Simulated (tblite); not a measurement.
**C2H4SiTe (SMILES C=C1[SiH2][Te]1) at GFN1-xTB**

Aim: the electronic atomisation energy of C2H4SiTe at GFN1-xTB, from 5 runs. 

The calculation is run with tblite 0.8.0.

### 1 The structure to begin with

C2H4SiTe has 8 atoms, charge 0, and is taken as a singlet. SMILES: `C=C1[SiH2][Te]1`. The shape comes from GFN2-xTB, which is rough for such elements, and wasn't checked as a minimum.

Bond lengths: C1–C2 1.314 Å, C2–Si3 1.835 Å, C2–Te4 2.148 Å, Si3–Te4 2.511 Å, C1–H5 1.080 Å, C1–H6 1.081 Å, Si3–H7 1.452 Å, Si3–H8 1.453 Å. Some angles: C1–C2–Si3 147.1°, C1–C2–Te4 135.2°, Si3–C2–Te4 77.7°, C2–Si3–Te4 56.7°, C2–Te4–Si3 45.6°, C2–C1–H5 122.9°, C2–C1–H6 121.2°, C2–Si3–H7 118.6°, C2–Si3–H8 118.6°, Te4–Si3–H7 117.8°.

### 2 Energy and forces at GFN1-xTB

Input file job.py:

```python
import json
import numpy as np
from ase import Atoms
from tblite.ase import TBLite
from ase.units import Hartree
from ase.units import Debye

system = Atoms(
    symbols=["C", "C", "Si", "Te", "H", "H", "H", "H"],
    positions=[
        [-0.878330, 1.277870, -0.327050],
        [-0.219070, 0.141700, -0.332950],
        [0.843730, -1.028590, 0.599180],
        [0.110890, -1.420650, -1.770390],
        [-1.433260, 1.638600, -1.180110],
        [-0.894540, 1.912230, 0.548600],
        [2.233940, -0.675250, 0.827450],
        [0.236640, -1.845910, 1.635290],
    ],
)
start = system.get_positions()

system.calc = TBLite(method="GFN1-xTB", accuracy=0.1, spin_polarization=1.0, verbosity=0)
print(f"E: {system.get_potential_energy() / Hartree:.6f} Eh")
print(f"Dipole: {np.linalg.norm(system.get_dipole_moment()) / Debye:.4f} D")
print("Charges:", np.round(system.get_charges(), 4))
print("Forces (eV/angstrom):")
for a, F in zip(system, system.get_forces()):
    print(f"{a.symbol:<2} {F[0]:11.6f} {F[1]:11.6f} {F[2]:11.6f}")
json.dump(dict(energy=system.get_potential_energy(), forces=system.get_forces().tolist(), dipole=system.get_dipole_moment().tolist(), charges=system.get_charges().tolist(),
               symbols=system.get_chemical_symbols(), start=start.tolist(), final=system.positions.tolist()), open("results.json", "w"))
```

Command:

```sh
$ python job.py
```

Output:

```text
E: -11.967101 Eh
Dipole: 1.6807 D
Charges: [-0.0718 -0.0906  0.2     0.0157  0.0223  0.0299 -0.0527 -0.0528]
Forces (eV/angstrom):
C    -0.487702    0.590137   -0.350904
C     0.576317   -0.118546    1.250355
Si   -0.306971   -0.439353   -1.373716
Te    0.415581   -0.354666    0.505912
H    -0.153313    0.165973   -0.137692
H    -0.031435    0.076551    0.029356
H    -0.192663   -0.070197    0.113293
H     0.180186    0.150100   -0.036604
```

Run time: 0.38 s. Hardware: 1 thread of Intel Xeon at 2.50GHz (Skylake/Cascade Lake), shared host.

### 3 The C atom: the energy at GFN1-xTB

Input file geom.xyz:

```xyz
1

C      0.000000     0.000000     0.000000
```

Input file xtb_job.py:

```python
import json
import numpy as np
from ase.io import read
from tblite.ase import TBLite
from ase.units import Hartree
from ase.units import Debye

molecule = read("geom.xyz")
start = molecule.get_positions()

molecule.calc = TBLite(
    method="GFN1-xTB",
    multiplicity=3,
    accuracy=0.1,
    spin_polarization=1.0,
)
print(f"Potential energy: {molecule.get_potential_energy() / Hartree:.6f} Eh")
print(f"Dipole: {np.linalg.norm(molecule.get_dipole_moment()) / Debye:.4f} D")
print("Charges:", np.round(molecule.get_charges(), 4))
json.dump(dict(energy=molecule.get_potential_energy(), forces=molecule.get_forces().tolist(), dipole=molecule.get_dipole_moment().tolist(), charges=molecule.get_charges().tolist(),
               symbols=molecule.get_chemical_symbols(), start=start.tolist(), final=molecule.positions.tolist()), open("results.json", "w"))
```

Run the same way, it converges to -1.78467 Eh (log not shown).

### 4 The H atom: the energy at GFN1-xTB

Input file script.py:

```python
import json
import numpy as np
from ase import Atoms
from ase.units import Bohr
from tblite.ase import TBLite
from ase.units import kcal, mol as mol_
from ase.units import Debye

molecule = Atoms(["H"], positions=Bohr * np.array([
    [0.000000, 0.000000, 0.000000],
]))
start = molecule.get_positions()

molecule.calc = TBLite(
    method="GFN1-xTB",
    charge=0,
    multiplicity=2,
    accuracy=0.1,
    spin_polarization=1.0,
    verbosity=0,
)
print(f"Potential energy: {molecule.get_potential_energy() / (kcal / mol_):.6f} kcal/mol")
print(f"Dipole: {np.linalg.norm(molecule.get_dipole_moment()) / Debye:.4f} D")
print("Charges:", np.round(molecule.get_charges(), 4))
json.dump(dict(energy=molecule.get_potential_energy(), forces=molecule.get_forces().tolist(), dipole=molecule.get_dipole_moment().tolist(), charges=molecule.get_charges().tolist(),
               symbols=molecule.get_chemical_symbols(), start=start.tolist(), final=molecule.positions.tolist()), open("results.json", "w"))
```

Run the same way, it converges to -0.43724 Eh (log not shown).

### 5 The Si atom: the energy at GFN1-xTB

Input file run.py:

```python
# GFN1-xTB single point
import json
import numpy as np
from tblite.interface import Calculator

symbols = ["Si"]
numbers = np.array([14])
positions = np.array([  # bohr
    [0.000000, 0.000000, 0.000000],
])

tb = Calculator("GFN1-xTB", numbers, positions, charge=0, uhf=2)
tb.set("verbosity", 0)
tb.set("accuracy", 0.1)
tb.add("spin-polarization", 1.0)
sp = tb.singlepoint()

print(f"E(total): {sp.get('energy') * 27.211386:.8f} eV")
eps = np.atleast_2d(sp.get("orbital-energies")) * 27.211386
occ = np.atleast_2d(sp.get("orbital-occupations"))
filled = occ.sum(axis=0) if eps.shape[0] == 1 else occ[0]
homo = np.nonzero(filled > 0.5)[0].max()
print(f"HOMO {eps[0, homo]:.4f} eV")
if homo + 1 < eps.shape[1]:
    print(f"LUMO {eps[0, homo + 1]:.4f} eV, gap {eps[0, homo + 1] - eps[0, homo]:.4f} eV")
mu = sp.get("dipole") * 2.541746
print(f"Dipole moment: {np.linalg.norm(mu):.4f} D, components " + " ".join(f"{c:.4f}" for c in mu))
q = sp.get("charges")
print("Charges:", " ".join(f"{s}{i + 1}={c:+.4f}" for i, (s, c) in enumerate(zip(symbols, q))))
out = {k: np.asarray(sp.get(k)).tolist() for k in ("energy", "gradient", "charges", "dipole", "orbital-energies", "orbital-occupations")}
out.update(symbols=symbols, positions=(positions * 0.529177210903).tolist())
json.dump(out, open("results.json", "w"))
```

Command:

```sh
$ python run.py
```

Output:

```text
E(total): -44.95862433 eV
HOMO -8.3397 eV
LUMO -3.1401 eV, gap 5.1996 eV
Dipole moment: 0.0000 D, components 0.0000 0.0000 0.0000
Charges: Si1=+0.0000
```

It took 0.26 s on 1 thread of Intel Xeon at 2.50GHz (Skylake/Cascade Lake), shared host.

### 6 The Te atom: the energy at GFN1-xTB

Input file molecule.xyz:

```xyz
1
start geometry
Te     0.000000     0.000000     0.000000
```

Input file calc.py:

```python
import json
import numpy as np
from tblite.interface import Calculator
from tblite.interface import symbols_to_numbers

symbols = list(map(str, np.loadtxt("molecule.xyz", skiprows=2, usecols=0, dtype=str, ndmin=1)))
numbers = np.array(symbols_to_numbers(symbols))
positions = np.loadtxt("molecule.xyz", skiprows=2, usecols=(1, 2, 3), ndmin=2) / 0.52917721

tb = Calculator("GFN1-xTB", numbers, positions, charge=0, uhf=2)
tb.set("accuracy", 0.1)
tb.add("spin-polarization", 1.0)
result = tb.singlepoint()

print(f"Total energy: {result.get('energy') * 27.211386:.8f} eV")
eps = np.atleast_2d(result.get("orbital-energies")) * 27.211386
occ = np.atleast_2d(result.get("orbital-occupations"))
filled = occ.sum(axis=0) if eps.shape[0] == 1 else occ[0]
homo = np.nonzero(filled > 0.5)[0].max()
print(f"HOMO {eps[0, homo]:.4f} eV")
if homo + 1 < eps.shape[1]:
    print(f"LUMO {eps[0, homo + 1]:.4f} eV, gap {eps[0, homo + 1] - eps[0, homo]:.4f} eV")
mu = result.get("dipole") * 2.541746
print(f"dipole: {np.linalg.norm(mu):.4f} D, components " + " ".join(f"{c:.4f}" for c in mu))
q = result.get("charges")
print("Charges:", " ".join(f"{s}{i + 1}={c:+.4f}" for i, (s, c) in enumerate(zip(symbols, q))))
out = {k: np.asarray(result.get(k)).tolist() for k in ("energy", "gradient", "charges", "dipole", "orbital-energies", "orbital-occupations")}
out.update(symbols=symbols, positions=(positions * 0.529177210903).tolist())
json.dump(out, open("results.json", "w"))
```

Run the same way, it converges to -3.69636 Eh (log not shown).

### 7 Summary of results

Level: GFN1-xTB.

| quantity | value |
| --- | --- |
| molecule: total energy | -11.96710 Eh |
| molecule: dipole moment | 1.68 D |
| molecule: largest force on an atom | 1.475 eV/Å |
| C atom: total energy | -1.78467 Eh |
| C atom: dipole moment | 0.00 D |
| C atom: largest force on an atom | 0.000 eV/Å |
| H atom: total energy | -0.43724 Eh |
| H atom: dipole moment | 0.00 D |
| H atom: largest force on an atom | 0.000 eV/Å |
| Si atom: total energy | -1.65220 Eh |
| Si atom: dipole moment | 0.00 D |
| Si atom: HOMO energy (α spin) | -8.34 eV |
| Si atom: LUMO energy (α spin) | -3.14 eV |
| Si atom: largest force on an atom | 0.000 eV/Å |
| Te atom: total energy | -3.69636 Eh |
| Te atom: dipole moment | 0.00 D |
| Te atom: HOMO energy (α spin) | -10.66 eV |
| Te atom: LUMO energy (α spin) | -0.82 eV |
| Te atom: largest force on an atom | 0.000 eV/Å |
| electronic atomisation energy | 35.381 eV |

In words: Taking the molecule apart into free atoms costs 35.38 eV (3414 kJ/mol), before zero-point energy and without spin-orbit coupling. The largest force (molecule) is 1.47 eV/Å: the shape isn't a stationary point for this species at this level. Tight-binding and semi-empirical models aren't fitted to free atoms, so this value can be far from the true one.
